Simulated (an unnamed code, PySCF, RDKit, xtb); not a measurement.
# Isomers of CH8B2SSi, a sample narrowed down

A sample of isomers of CH8B2SSi is drawn. Aim: find which of them has the lowest free energy at 298.15 K, then its properties. The sample is small against all isomers, and the most stable one of this formula need not be in it. One structure proposed beforehand is put among the starts (marked given), to see whether the search confirms or beats it.

The funnel: GFN2-xTB relaxations, single points with a density functional, relaxations at PBE0-D3(BJ)/def2-SVP, harmonic vibrations, and a last energy at a higher level. All values are calculated.

7 further runs of the same task are left out: 7 set aside as unsound or not needed.

## 1. Drawing up candidates

Isomers were drawn by moving bonds and hydrogen atoms under normal valences; this is a sample, not all of them. O–O, O–halogen and N–halogen bonds and N–N–N chains are not drawn. That gives 40 candidates.

c023 BB(C)S[SiH3]; c052 [SiH3]BBCS; c092 BB[Si@H](C)S; c161 BBCS[SiH3]; c179 BBS[SiH2]C; c205 C[SiH2]BBS; c230 BS[SiH2]BC; c267 BC[SiH2]BS; c314 B[SiH2]BCS; c383 BCS[SiH2]B; c387 BSBC[SiH3]; c394 BSB(C)[SiH3]; c400 BBC[SiH2]S; c445 B[Si@H](S)BC; c470 BB([SiH3])CS; c527 BCBS[SiH3]; c537 B[C@H]([SiH3])BS; c542 BB[C@H]([SiH3])S; c552 B[SiH2]CBS; c581 CB([SiH3])BS; c620 BB[SiH2]SC; c623 BB(S)C[SiH3]; c634 CB(S)B[SiH3]; c638 BS[Si@H](B)C; c643 BC(B)[SiH2]S; c667 B[SiH2]CSB; c693 BSB[SiH2]C; c699 CB[SiH2]BS; c704 BSCB[SiH3]; c714 BCSB[SiH3]; c717 BBSC[SiH3]; c719 B[SiH2]SBC; c735 BCB[SiH2]S; c752 BC[Si@H](B)S; c850 CSBB[SiH3]; c861 BC[SiH2]SB; c878 [SiH3]CBBS; c943 B[Si@H](C)BS; c966 [SiH3]BCBS; c968 CBSB[SiH3].

Candidates are built by distance geometry, with a force field where one applies, in up to four conformers (letters a to d).

## 2. Cheap relaxation of all starts

All 112 starts are relaxed the same way. One of them, c850a (drawn by moving bonds, embedded by distance geometry and UFF), in full:

start.xyz reads:

```xyz
13
c850a
C      0.245168     2.622554     1.255815
B      2.384813     1.211344     0.229874
B      2.407855    -0.359521     0.709127
S      2.091366     2.570235     1.470551
Si     2.700896    -1.821823    -0.582326
H     -0.112919     3.409959     1.899673
H     -0.013099     2.849905     0.249107
H     -0.149250     1.603976     1.581652
H      2.512913     1.478263    -0.913262
H      2.209050    -0.599418     1.876545
H      1.579848    -1.760036    -1.560539
H      3.965138    -1.559283    -1.243551
H      2.662111    -3.068976     0.113521
```

Command:

```bash
xtb start.xyz --gfn 2 --opt
```

The log of the run, cut to the lines that bear on the results:

```text
* xtb version 6.7.1
[...]
          :  # basis functions                  40          :
[...]
          :  # electrons                        28          :
[...]
          :  Hamiltonian                  GFN2-xTB          :
[...]
          :  net charge                          0          :
          :  unpaired electrons                  0          :
[...]
   *** convergence criteria satisfied after 18 iterations ***
[...]
   *** GEOMETRY OPTIMIZATION CONVERGED AFTER 47 ITERATIONS ***
[...]
   *** convergence criteria satisfied after 3 iterations ***
[...]
         ::                     SUMMARY                     ::
         :::::::::::::::::::::::::::::::::::::::::::::::::::::
         :: total energy             -13.632389198623 Eh    ::
         :: gradient norm              0.000543322314 Eh/a0 ::
         :: HOMO-LUMO gap              2.475176533177 eV    ::
         ::.................................................::
         :: SCC energy               -13.769183853430 Eh    ::
         :: -> isotropic ES            0.040380078384 Eh    ::
         :: -> anisotropic ES          0.004572435314 Eh    ::
         :: -> anisotropic XC          0.004409085590 Eh    ::
         :: -> dispersion             -0.007874372363 Eh    ::
         :: repulsion energy           0.136794654807 Eh    ::
         :: add. restraining           0.000000000000 Eh    ::
         :: total charge               0.000000000000 e     ::
         :::::::::::::::::::::::::::::::::::::::::::::::::::::
[...]
        14        2.0000           -0.3651488              -9.9362 (HOMO)
        15                         -0.2741878              -7.4610 (LUMO)
[...]
          | TOTAL ENERGY              -13.632389198623 Eh   |
          | GRADIENT NORM               0.000543322314 Eh/α |
          | HOMO-LUMO GAP               2.475176533177 eV   |
           -------------------------------------------------
[...]
```

## 3. The minima found

112 of the 112 relaxations converged; 16 ended on a minimum already found. 96 distinct structures remain, the lowest 22 here:

```csv
label,start,SMILES after,spin,energy (kcal/mol),note
c527a,drawn,BCBS[SiH3],singlet,0.0,
c527b,drawn,BCBS[SiH3],singlet,1.3,
c861b,drawn,BC[SiH2]SB,singlet,2.1,
c861a,drawn,BC[SiH2]SB,singlet,2.8,
c387c,drawn,BSBC[SiH3],singlet,3.0,
c387b,drawn,BSBC[SiH3],singlet,3.5,
c719c,drawn,CB[S@@+]1[BH2-][SiH2]1,singlet,7.0,bonds changed
c719b,drawn,CB[S@@+]1[BH2-][SiH2]1,singlet,7.1,bonds changed
c719a,drawn,B[SiH2]SBC,singlet,8.0,
c230b,drawn,BS[SiH2]BC,singlet,8.7,
c230a,drawn,BS[SiH2]BC,singlet,8.9,
c638c,drawn,B[S@+]1[BH2-][Si@@H]1C,singlet,9.0,bonds changed
c230c,drawn,BS[SiH2]BC,singlet,9.4,
c638b,drawn,BS[Si@H](B)C,singlet,13.4,
c023a,drawn,BB(C)S[SiH3],singlet,13.5,
c638a,drawn,BS[Si@H](B)C,singlet,14.4,
c179c,drawn,BBS[SiH2]C,singlet,14.8,
c968a,drawn,CBSB[SiH3],singlet,15.0,
c968c,drawn,CBSB[SiH3],singlet,16.0,
c179a,given,BBS[SiH2]C,singlet,16.2,
c394a,drawn,BSB(C)[SiH3],singlet,16.5,
c693b,drawn,BSB[SiH2]C,singlet,17.8,
```

## 4. Single points on the low minima

A choice of the minima (the low ones first, few conformers of a pattern, up to a cap) and the lowest that fell apart get a single point at r2SCAN-D4/def2-SVP on the tight-binding geometry, and one at HF/STO-3G for comparison. The lowest singlets are also tried as triplets at the same geometry (label ending in t). Within 30 kcal/mol but not screened, among others: c230c, c638b, c023a, c638a, c179c, c968a, c968c, c179a, c394a, c693b and 23 more. The first, c527a:

input.yaml reads:

```yaml
crystal:
  periodic: [false, false, false]
  atoms:
    - {symbol: C, position_ang: [-0.484690, 0.702830, 0.025749]}
    - {symbol: B, position_ang: [-1.261716, -0.527550, 0.599054]}
    - {symbol: B, position_ang: [-1.562770, 1.526191, -0.794787]}
    - {symbol: S, position_ang: [-1.786004, 1.408405, -2.541613]}
    - {symbol: Si, position_ang: [-0.298758, 0.047618, -3.328735]}
    - {symbol: H, position_ang: [-1.236253, -1.558487, 0.043579]}
    - {symbol: H, position_ang: [-1.909825, -0.410153, 1.565921]}
    - {symbol: H, position_ang: [-0.123186, 1.342355, 0.831324]}
    - {symbol: H, position_ang: [0.359839, 0.408481, -0.598874]}
    - {symbol: H, position_ang: [-2.301519, 2.251173, -0.248286]}
    - {symbol: H, position_ang: [1.020510, 0.629575, -3.099983]}
    - {symbol: H, position_ang: [-0.643103, 0.018365, -4.740671]}
    - {symbol: H, position_ang: [-0.437643, -1.250824, -2.683437]}
basis:
  gaussian: {orbitals: def2-SVP}
hamiltonian: {xc: {name: r2SCAN}, dispersion: d4}
scf: {lower_state_search: off}
```

Command:

```bash
dft run input.yaml --threads 2 --pin off --max-ram 4350MiB --events-out events.jsonl --progress --plain --runs-dir runs
```

The log of the run, cut to the lines that bear on the results:

```text
Warning: RAYON_NUM_THREADS=2 ignored (pool sized by the plan → 2); use --threads N
Functional definition: r2SCAN
  name "r2SCAN"
[...]
1331 factors; their error is unknown
[...]
mean field -21222.60508250 eV, -779.9163515833 hartree, gradient 3.7e-6 eV, S^2 0.000000; 0 other end points of the search recorded, 0 dependent functions left out
reference -21222.60509406 eV, -779.9163520082 hartree; 27, 27 occupied and 91, 91 virtual orbitals, 1331 factors
Total energy: -21222.68595157 eV, -779.9193234669 hartree
Checks for a lower state left out: stability, starts, cluster_reference, orbital_swaps, neighbouring_geometries, increment
```

It took 4.2 s on 2 threads of Arm Neoverse N1, shared host; peak memory 0.16 GiB.

Relative energies in kcal/mol, each column from its lowest structure that stays in one piece:

```csv
label,SMILES,spin,GFN2-xTB,HF/STO-3G,r2SCAN-D4/def2-SVP
c387c,BSBC[SiH3],singlet,3.0,0.0,0.0
c387b,BSBC[SiH3],singlet,3.5,1.7,1.1
c527b,BCBS[SiH3],singlet,1.3,10.3,5.2
c527a,BCBS[SiH3],singlet,0.0,11.3,5.4
c861b,BC[SiH2]SB,singlet,2.1,9.9,6.9
c861a,BC[SiH2]SB,singlet,2.8,9.8,7.5
c719b,CB[S@@+]1[BH2-][SiH2]1,singlet,7.1,25.4,11.7
c719c,CB[S@@+]1[BH2-][SiH2]1,singlet,7.0,27.1,12.3
c230b,BS[SiH2]BC,singlet,8.7,19.4,13.5
c230a,BS[SiH2]BC,singlet,8.9,19.0,14.0
c719a,B[SiH2]SBC,singlet,8.0,28.1,14.4
c638c,B[S@+]1[BH2-][Si@@H]1C,singlet,9.0,28.2,17.4
c387ct,BSBC[SiH3],triplet,–,–,101.0
c527bt,BCBS[SiH3],triplet,–,–,102.4
```

## 5. Third filter: density-functional geometries

5 candidates are relaxed at PBE0-D3(BJ)/def2-SVP (chosen among the lowest in one piece). The first, c387c:

input.yaml reads:

```yaml
crystal:
  periodic: [false, false, false]
  atoms:
    - {symbol: C, position_ang: [-0.573701, 2.520375, -0.857145]}
    - {symbol: B, position_ang: [1.108607, -1.122777, 0.683605]}
    - {symbol: B, position_ang: [0.242128, 1.222458, -0.665626]}
    - {symbol: S, position_ang: [0.147809, 0.339028, 0.910842]}
    - {symbol: Si, position_ang: [-2.317829, 2.081106, -1.531344]}
    - {symbol: H, position_ang: [1.189124, -1.858152, 1.586445]}
    - {symbol: H, position_ang: [1.638003, -1.333991, -0.335763]}
    - {symbol: H, position_ang: [0.882226, 0.755760, -1.527886]}
    - {symbol: H, position_ang: [-0.125038, 3.205706, -1.575826]}
    - {symbol: H, position_ang: [-0.738799, 3.067027, 0.070862]}
    - {symbol: H, position_ang: [-2.199281, 1.367538, -2.806015]}
    - {symbol: H, position_ang: [-3.024007, 3.346761, -1.747575]}
    - {symbol: H, position_ang: [-3.041326, 1.253679, -0.566413]}
basis:
  gaussian: {orbitals: def2-SVP}
hamiltonian: {xc: {name: PBE0}, dispersion: d3bj}
scf: {lower_state_search: off}
relax: {f_tol: 0.003}
```

Command:

```bash
dft run input.yaml --threads 2 --pin off --max-ram 4350MiB --events-out events.jsonl --progress --plain --runs-dir runs
```

The log of the run:

```text
Warning: RAYON_NUM_THREADS=2 ignored (pool sized by the plan → 2); use --threads N
The last accepted step is kept in runs//last_step.txt (removed where the run ends without a failure and the disk answers)
Functional definition: PBE0
  name "PBE0"
  parameter a = 0.25
  parameter kappa = 0.804
  parameter beta = 0.06672455060314922
  exchange = (1 - a)*pbe_x(kappa = kappa, mu = beta*pi^2/3) + a*exact_x
  correlation = pbe_c(beta = beta)
these checks for a lower state are left out or cut short: stability, starts, cluster_reference, orbital_swaps, neighbouring_geometries, increment
1272 factors; integrals over basis functions are off by at most 4.5e-4 eV
mean field evaluation 1: about -21210.9817 eV, gradient 4.1e1 eV
mean field evaluation 2: about -21209.5933 eV, gradient 4.6e1 eV
mean field evaluation 4: about -21215.4529 eV, gradient 1.9e0 eV
mean field evaluation 8: about -21215.5021 eV, gradient 1.2e-1 eV
mean field evaluation 16: about -21215.5022 eV, gradient 1.9e-5 eV
mean field -21215.50219229 eV, -779.6553251827 hartree, gradient 3.6e-6 eV, S^2 0.000000; 0 other end points of the search recorded, 0 dependent functions left out
the calculation of the forces begins
reference -21215.50222474 eV, -779.6553263752 hartree; 27, 27 occupied and 91, 91 virtual orbitals, 1272 factors
relax step   1: F+E_penalty+E_count = -21215.77865714 eV  Δ(F+E_penalty+E_count) = +0.000e0 eV  max|allowed force component| = 9.171e-1 eV/Å  Δτ_max = 0.0000 Å  (15 SCF iters, accepted)
these checks for a lower state are left out or cut short: stability, starts, cluster_reference, orbital_swaps, neighbouring_geometries, increment
1272 factors; integrals over basis functions are off by at most 4.7e-4 eV
mean field -21215.59825520 eV, -779.6588554297 hartree, gradient 2.1e-6 eV, S^2 0.000000; 0 other end points of the search recorded, 0 dependent functions left out
the calculation of the forces begins
reference -21215.59828774 eV, -779.6588566254 hartree; 27, 27 occupied and 91, 91 virtual orbitals, 1272 factors
relax step   2: F+E_penalty+E_count = -21215.87432402 eV  Δ(F+E_penalty+E_count) = -9.567e-2 eV  max|allowed force component| = 2.943e-1 eV/Å  Δτ_max = 0.0377 Å  (20 SCF iters, accepted)
these checks for a lower state are left out or cut short: stability, starts, cluster_reference, orbital_swaps, neighbouring_geometries, increment
1272 factors; integrals over basis functions are off by at most 4.7e-4 eV
mean field evaluation 32: about -21215.6082 eV, gradient 2.2e-6 eV
mean field -21215.60823204 eV, -779.6592220716 hartree, gradient 2.2e-6 eV, S^2 0.000000; 0 other end points of the search recorded, 0 dependent functions left out
the calculation of the forces begins
reference -21215.60826467 eV, -779.6592232707 hartree; 27, 27 occupied and 91, 91 virtual orbitals, 1272 factors
relax step   3: F+E_penalty+E_count = -21215.88403081 eV  Δ(F+E_penalty+E_count) = -9.707e-3 eV  max|allowed force component| = 1.131e-1 eV/Å  Δτ_max = 0.0195 Å  (20 SCF iters, accepted)
[... from here on, the SCF cycles and remarks between the steps are left out ...]
relax step   4: F+E_penalty+E_count = -21215.88170787 eV  Δ(F+E_penalty+E_count) = +2.323e-3 eV  max|allowed force component| = 1.824e-1 eV/Å  Δτ_max = 0.0334 Å  (20 SCF iters, rejected (line search))
relax step   5: F+E_penalty+E_count = -21215.88502959 eV  Δ(F+E_penalty+E_count) = -9.988e-4 eV  max|allowed force component| = 1.737e-2 eV/Å  Δτ_max = 0.0167 Å  (14 SCF iters, accepted)
relax step   6: F+E_penalty+E_count = -21215.88512714 eV  Δ(F+E_penalty+E_count) = -9.755e-5 eV  max|allowed force component| = 1.109e-2 eV/Å  Δτ_max = 0.0052 Å  (13 SCF iters, accepted)
relax step   7: F+E_penalty+E_count = -21215.88521357 eV  Δ(F+E_penalty+E_count) = -8.643e-5 eV  max|allowed force component| = 1.720e-2 eV/Å  Δτ_max = 0.0082 Å  (14 SCF iters, accepted)
relax step   8: F+E_penalty+E_count = -21215.88529902 eV  Δ(F+E_penalty+E_count) = -8.545e-5 eV  max|allowed force component| = 1.774e-2 eV/Å  Δτ_max = 0.0114 Å  (14 SCF iters, accepted)
relax step   9: F+E_penalty+E_count = -21215.88536356 eV  Δ(F+E_penalty+E_count) = -6.455e-5 eV  max|allowed force component| = 1.059e-2 eV/Å  Δτ_max = 0.0099 Å  (14 SCF iters, accepted)
relax step  10: F+E_penalty+E_count = -21215.88541598 eV  Δ(F+E_penalty+E_count) = -5.242e-5 eV  max|allowed force component| = 7.953e-3 eV/Å  Δτ_max = 0.0079 Å  (14 SCF iters, accepted)
relax step  11: F+E_penalty+E_count = -21215.88544897 eV  Δ(F+E_penalty+E_count) = -3.299e-5 eV  max|allowed force component| = 5.349e-3 eV/Å  Δτ_max = 0.0081 Å  (14 SCF iters, accepted)
relax step  12: F+E_penalty+E_count = -21215.88538058 eV  Δ(F+E_penalty+E_count) = +6.838e-5 eV  max|allowed force component| = 2.077e-2 eV/Å  Δτ_max = 0.0138 Å  (14 SCF iters, rejected (line search))
relax step  13: F+E_penalty+E_count = -21215.88547498 eV  Δ(F+E_penalty+E_count) = -2.601e-5 eV  max|allowed force component| = 1.630e-3 eV/Å  Δτ_max = 0.0069 Å  (13 SCF iters, accepted)
relax step  14: F+E_penalty+E_count = -21215.88548694 eV  Δ(F+E_penalty+E_count) = -1.196e-5 eV  max|allowed force component| = 1.219e-2 eV/Å  Δτ_max = 0.0179 Å  (13 SCF iters, accepted)
relax step  15: F+E_penalty+E_count = -21215.88549497 eV  Δ(F+E_penalty+E_count) = -8.027e-6 eV  max|allowed force component| = 7.718e-3 eV/Å  Δτ_max = 0.0053 Å  (14 SCF iters, accepted)
relax step  16: F+E_penalty+E_count = -21215.88548357 eV  Δ(F+E_penalty+E_count) = +1.140e-5 eV  max|allowed force component| = 1.637e-2 eV/Å  Δτ_max = 0.0041 Å  (13 SCF iters, rejected (line search))
these checks for a lower state are left out or cut short: stability, starts, cluster_reference, orbital_swaps, neighbouring_geometries, increment
1272 factors; integrals over basis functions are off by at most 4.7e-4 eV
mean field -21215.61018122 eV, -779.6592937029 hartree, gradient 1.1e-6 eV, S^2 0.000000; 0 other end points of the search recorded, 0 dependent functions left out
the calculation of the forces begins
reference -21215.61021382 eV, -779.6592949009 hartree; 27, 27 occupied and 91, 91 virtual orbitals, 1272 factors
relax step  17: F+E_penalty+E_count = -21215.88550784 eV  Δ(F+E_penalty+E_count) = -1.288e-5 eV  max|allowed force component| = 1.152e-3 eV/Å  Δτ_max = 0.0019 Å  (13 SCF iters, accepted)
Total energy: -21215.88554044 eV, -779.6694129675 hartree
Atom 0 at    -0.581776     2.533251    -0.828268 Å, force    -0.000206     0.000441     0.000133 eV/Å
Atom 1 at     1.127637    -1.127768     0.682683 Å, force    -0.000156     0.000011    -0.000063 eV/Å
Atom 2 at     0.213687     1.222190    -0.644669 Å, force    -0.000138     0.000478     0.000504 eV/Å
Atom 3 at     0.176702     0.365732     0.965512 Å, force     0.000220    -0.000574     0.000398 eV/Å
Atom 4 at    -2.290215     2.105226    -1.540854 Å, force     0.001152     0.000364    -0.000962 eV/Å
Atom 5 at     1.251649    -1.876960     1.618242 Å, force    -0.000117     0.000228    -0.000002 eV/Å
Atom 6 at     1.611867    -1.351422    -0.396734 Å, force    -0.000016     0.000187     0.000192 eV/Å
Atom 7 at     0.817822     0.700131    -1.549880 Å, force     0.000403    -0.000049    -0.000782 eV/Å
Atom 8 at    -0.116631     3.198662    -1.574279 Å, force    -0.000601    -0.000642     0.000142 eV/Å
Atom 9 at    -0.768739     3.087198     0.105876 Å, force     0.000408    -0.000350     0.000103 eV/Å
Atom 10 at    -2.147899     1.363840    -2.829704 Å, force    -0.000485     0.000014    -0.000092 eV/Å
Atom 11 at    -3.051260     3.366554    -1.791373 Å, force    -0.000233     0.000195    -0.000083 eV/Å
Atom 12 at    -3.054929     1.257884    -0.578391 Å, force    -0.000231    -0.000303     0.000511 eV/Å
Dipole moment:    -0.011731     0.221960    -0.131215 e Å
Checks for a lower state left out: stability, starts, cluster_reference, orbital_swaps, neighbouring_geometries, increment
```

Wall time 78 s (2 threads of Arm Neoverse N1, shared host); peak memory 0.25 GiB.

Energy change by step (eV): 0.0000, -0.0957, -0.1054, -0.1031, -0.1064, -0.1065, -0.1066, -0.1066, -0.1067, -0.1068, -0.1068, -0.1067, -0.1068, -0.1068, -0.1068, -0.1068, -0.1069.

After the run. Bond lengths: C1–B3 1.544 Å, B2–S4 1.793 Å, B3–S4 1.824 Å, C1–Si5 1.900 Å, B2–H6 1.205 Å, B2–H7 1.204 Å, B3–H8 1.207 Å, C1–H9 1.103 Å, C1–H10 1.102 Å, Si5–H11 1.494 Å, Si5–H12 1.494 Å, Si5–H13 1.493 Å. Some angles: C1–B3–S4 119.5°, B3–C1–Si5 108.5°, B2–S4–B3 104.0°, C1–B3–H8 122.4°, S4–B3–H8 118.0°, B3–C1–H9 112.1°, B3–C1–H10 114.4°, Si5–C1–H9 105.2°, Si5–C1–H10 106.2°, S4–B2–H6 116.7°.

(Part 1 of 3 ends here.)
